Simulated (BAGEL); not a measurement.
**RI-MP2/6-31G(d) (density fitting with qzvpp-jkfit, spherical functions) run of C2H4B2O (SMILES BOBC#C)**

What is the energy change on altering one bond length of C2H4B2O at RI-MP2/6-31G* (density fitting with qzvpp-jkfit, spherical functions)? 

Program for the calculation: BAGEL 1.2.2.

4 further runs of the same task are left out: 3 that didn't finish, 1 set aside as unsound or not needed.

## Step 1: The structure to begin with

C2H4B2O: 9 atoms, total charge 0, spin state singlet. As SMILES, `BOBC#C`. The shape is that of a GFN2-xTB optimisation. This is one conformer, not always the lowest.

Bond lengths: B1–O2 1.293 Å, O2–B3 1.302 Å, B3–C4 1.530 Å, C4–C5 1.203 Å, B1–H6 1.181 Å, B1–H7 1.181 Å, B3–H8 1.182 Å, C5–H9 1.052 Å. Angles: B1–O2–B3 179.0°, O2–B3–C4 120.7°, B3–C4–C5 179.4°, O2–B1–H6 119.6°, O2–B1–H7 119.5°, O2–B3–H8 119.8°, C4–B3–H8 119.5°, C4–C5–H9 179.6°, H6–B1–H7 120.9°.

## Step 2: The energy at RI-MP2/6-31G(d) (density fitting with qzvpp-jkfit, spherical functions)

input.json

```json
{ "bagel": [

{
  "title": "molecule",
  "basis": "6-31gs.json",
  "df_basis": "qzvpp-jkfit",
  "angstrom": true,
  "geometry": [
    { "atom": "B", "xyz": [    1.194710,    0.303690,   -1.678020 ] },
    { "atom": "O", "xyz": [    0.798300,   -0.098050,   -0.514210 ] },
    { "atom": "B", "xyz": [    0.380740,   -0.488800,    0.655740 ] },
    { "atom": "C", "xyz": [   -1.019350,   -0.119200,    1.148500 ] },
    { "atom": "C", "xyz": [   -2.118810,    0.164750,    1.545460 ] },
    { "atom": "H", "xyz": [    1.752170,    1.339870,   -1.777810 ] },
    { "atom": "H", "xyz": [    1.003000,   -0.375450,   -2.624850 ] },
    { "atom": "H", "xyz": [    1.088270,   -1.136960,    1.346530 ] },
    { "atom": "H", "xyz": [   -3.079030,    0.410130,    1.898670 ] }
  ]
},
{
  "title": "hf"
},
{
  "title": "mp2",
  "ncore": 5
}

]}
```

The basis set 6-31G* is read from a file made from the Basis Set Exchange's data (not shown).

Command:

```
$ BAGEL_NUM_THREADS=1 BAGEL input.json > input.out
```

What it wrote:

```text
* using 1 threads per process

  ===============================================================
  ===============================================================

  *** Geometry ***

  { "atom" : "B", "xyz" : [      2.257675,      0.573891,     -3.170998 ] },
  { "atom" : "O", "xyz" : [      1.508568,     -0.185288,     -0.971716 ] },
  { "atom" : "B", "xyz" : [      0.719494,     -0.923698,      1.239169 ] },
  { "atom" : "C", "xyz" : [     -1.926292,     -0.225255,      2.170350 ] },
  { "atom" : "C", "xyz" : [     -4.003971,      0.311332,      2.920496 ] },
  { "atom" : "H", "xyz" : [      3.311121,      2.531987,     -3.359574 ] },
  { "atom" : "H", "xyz" : [      1.895395,     -0.709498,     -4.960248 ] },
  { "atom" : "H", "xyz" : [      2.056532,     -2.148543,      2.544573 ] },
  { "atom" : "H", "xyz" : [     -5.818523,      0.775033,      3.587966 ] },

  Number of auxiliary basis functions:      449

  Since a DF basis is specified, we compute 2- and 3-index integrals:
    o Being stored without compression. Storage requirement is 0.022 GB

  Number of basis functions:       78
  Number of electrons      :       34

    * METHOD: MOLECULE                             0.17

  *** RHF ***

  === Nuclear Repulsion ===
   122.2821005030

      * DIIS with orbital gradients will be used.

  === RHF iteration (6-31gs.json) ===
      0       -202.13197513          0.02030752           0.04
      1       -202.25857851          0.01258935           0.03
      2       -202.30914413          0.00207121           0.03
      3       -202.31112786          0.00055702           0.03
      4       -202.31125433          0.00014539           0.03
      5       -202.31126596          0.00006748           0.03
      6       -202.31126955          0.00003337           0.03
      7       -202.31127191          0.00001326           0.04
      8       -202.31127231          0.00000434           0.04
      9       -202.31127234          0.00000169           0.03
     10       -202.31127234          0.00000053           0.04
     11       -202.31127234          0.00000012           0.03
     12       -202.31127234          0.00000005           0.03
     13       -202.31127234          0.00000002           0.03
     14       -202.31127234          0.00000001           0.04
     15       -202.31127234          0.00000000           0.04
    * SCF iteration converged.

    * Permanent dipole moment:
           (    0.255160,    -0.064161,    -0.097664) a.u.

    * METHOD: HF                                   0.67

  *** RHF ***

  === Nuclear Repulsion ===
   122.2821005030

      * DIIS with orbital gradients will be used.

  === RHF iteration (6-31gs.json) ===
      0       -202.31127234          0.00000000           0.04
    * SCF iteration converged.

    * Permanent dipole moment:
           (    0.255160,    -0.064161,    -0.097664) a.u.

  === DF-MP2 calculation ===

    * freezing 5 orbitals
    * 3-index integral transformation done
    * assembly done

      MP2 correlation energy:   -0.5570200439      0.03

      MP2 total energy:       -202.8682923819

    * METHOD: MP2                                  0.12

  ===============================================================
```

Wall time 1.1 s (1 thread of Arm Neoverse V2, shared host); peak memory 0.1 GiB.

## Step 3: The distorted shape, same level

input.json

```json
{ "bagel" : [

{
  "title" : "molecule",
  "basis" : "6-31gs.json",
  "df_basis" : "qzvpp-jkfit",
  "angstrom" : true,
  "geometry" : [
    { "atom" : "B", "xyz" : [       1.313641,       0.424220,      -2.027187 ] },
    { "atom" : "O", "xyz" : [       0.798300,      -0.098050,      -0.514210 ] },
    { "atom" : "B", "xyz" : [       0.380740,      -0.488800,       0.655740 ] },
    { "atom" : "C", "xyz" : [      -1.019350,      -0.119200,       1.148500 ] },
    { "atom" : "C", "xyz" : [      -2.118810,       0.164750,       1.545460 ] },
    { "atom" : "H", "xyz" : [       1.871101,       1.460400,      -2.126977 ] },
    { "atom" : "H", "xyz" : [       1.121931,      -0.254920,      -2.974017 ] },
    { "atom" : "H", "xyz" : [       1.088270,      -1.136960,       1.346530 ] },
    { "atom" : "H", "xyz" : [      -3.079030,       0.410130,       1.898670 ] }
  ]
},

{ "title" : "hf" },

{ "title" : "mp2", "ncore" : 5 }

]}
```

The basis set 6-31G* is read from a file made from the Basis Set Exchange's data (not shown).

Command:

```
$ BAGEL_NUM_THREADS=1 BAGEL input.json > input.out
```

What it wrote:

```text
* using 1 threads per process

  ===============================================================
  ===============================================================

  *** Geometry ***

  { "atom" : "B", "xyz" : [      2.482422,      0.801660,     -3.830828 ] },
  { "atom" : "O", "xyz" : [      1.508568,     -0.185288,     -0.971716 ] },
  { "atom" : "B", "xyz" : [      0.719494,     -0.923698,      1.239169 ] },
  { "atom" : "C", "xyz" : [     -1.926292,     -0.225255,      2.170350 ] },
  { "atom" : "C", "xyz" : [     -4.003971,      0.311332,      2.920496 ] },
  { "atom" : "H", "xyz" : [      3.535868,      2.759756,     -4.019404 ] },
  { "atom" : "H", "xyz" : [      2.120142,     -0.481729,     -5.620078 ] },
  { "atom" : "H", "xyz" : [      2.056532,     -2.148543,      2.544573 ] },
  { "atom" : "H", "xyz" : [     -5.818523,      0.775033,      3.587966 ] },

  Number of auxiliary basis functions:      449

  Since a DF basis is specified, we compute 2- and 3-index integrals:
    o Being stored without compression. Storage requirement is 0.022 GB

  Number of basis functions:       78
  Number of electrons      :       34

    * METHOD: MOLECULE                             0.16

  *** RHF ***

  === Nuclear Repulsion ===
   116.1748381142

      * DIIS with orbital gradients will be used.

  === RHF iteration (6-31gs.json) ===
      0       -202.03537799          0.02198876           0.03
      1       -202.15751103          0.01646908           0.03
      2       -202.25048937          0.00242042           0.03
      3       -202.25337483          0.00060129           0.03
      4       -202.25355017          0.00014938           0.03
      5       -202.25356409          0.00008142           0.03
      6       -202.25356842          0.00003605           0.03
      7       -202.25357079          0.00001385           0.03
      8       -202.25357119          0.00000538           0.03
      9       -202.25357124          0.00000223           0.03
     10       -202.25357125          0.00000090           0.03
     11       -202.25357125          0.00000037           0.03
     12       -202.25357125          0.00000014           0.03
     13       -202.25357125          0.00000005           0.03
     14       -202.25357125          0.00000003           0.03
     15       -202.25357125          0.00000001           0.03
     16       -202.25357125          0.00000001           0.03
    * SCF iteration converged.

    * Permanent dipole moment:
           (   -0.185980,    -0.371379,     0.915844) a.u.

    * METHOD: HF                                   0.70

  *** RHF ***

  === Nuclear Repulsion ===
   116.1748381142

      * DIIS with orbital gradients will be used.

  === RHF iteration (6-31gs.json) ===
      0       -202.25357125          0.00000000           0.03
    * SCF iteration converged.

    * Permanent dipole moment:
           (   -0.185980,    -0.371379,     0.915845) a.u.

  === DF-MP2 calculation ===

    * freezing 5 orbitals
    * 3-index integral transformation done
    * assembly done

      MP2 correlation energy:   -0.5649988136      0.03

      MP2 total energy:       -202.8185700634

    * METHOD: MP2                                  0.11

  ===============================================================
```

Run time: 1.1 s. Hardware: 1 thread of Arm Neoverse V2, shared host; peak memory 0.1 GiB.

## Step 4: Summary of results

At RI-MP2/6-31G* (density fitting with qzvpp-jkfit, spherical functions), 5 core orbitals frozen:

| quantity | value |
| --- | --- |
| first shape: total energy | -202.86829 Eh |
| first shape: correlation energy (5 core orbitals frozen) | -557.0 mEh |
| distorted shape: total energy | -202.81857 Eh |
| distorted shape: correlation energy (5 core orbitals frozen) | -565.0 mEh |
| energy change with the B1–O2 bond stretched from 1.293 to 1.681 Å | 1.353 eV |

What this shows: With the B1–O2 bond stretched from 1.293 to 1.681 Å the energy rises by 1.35 eV (31 kcal/mol). The first shape isn't relaxed at this level, so the change isn't measured from a minimum.
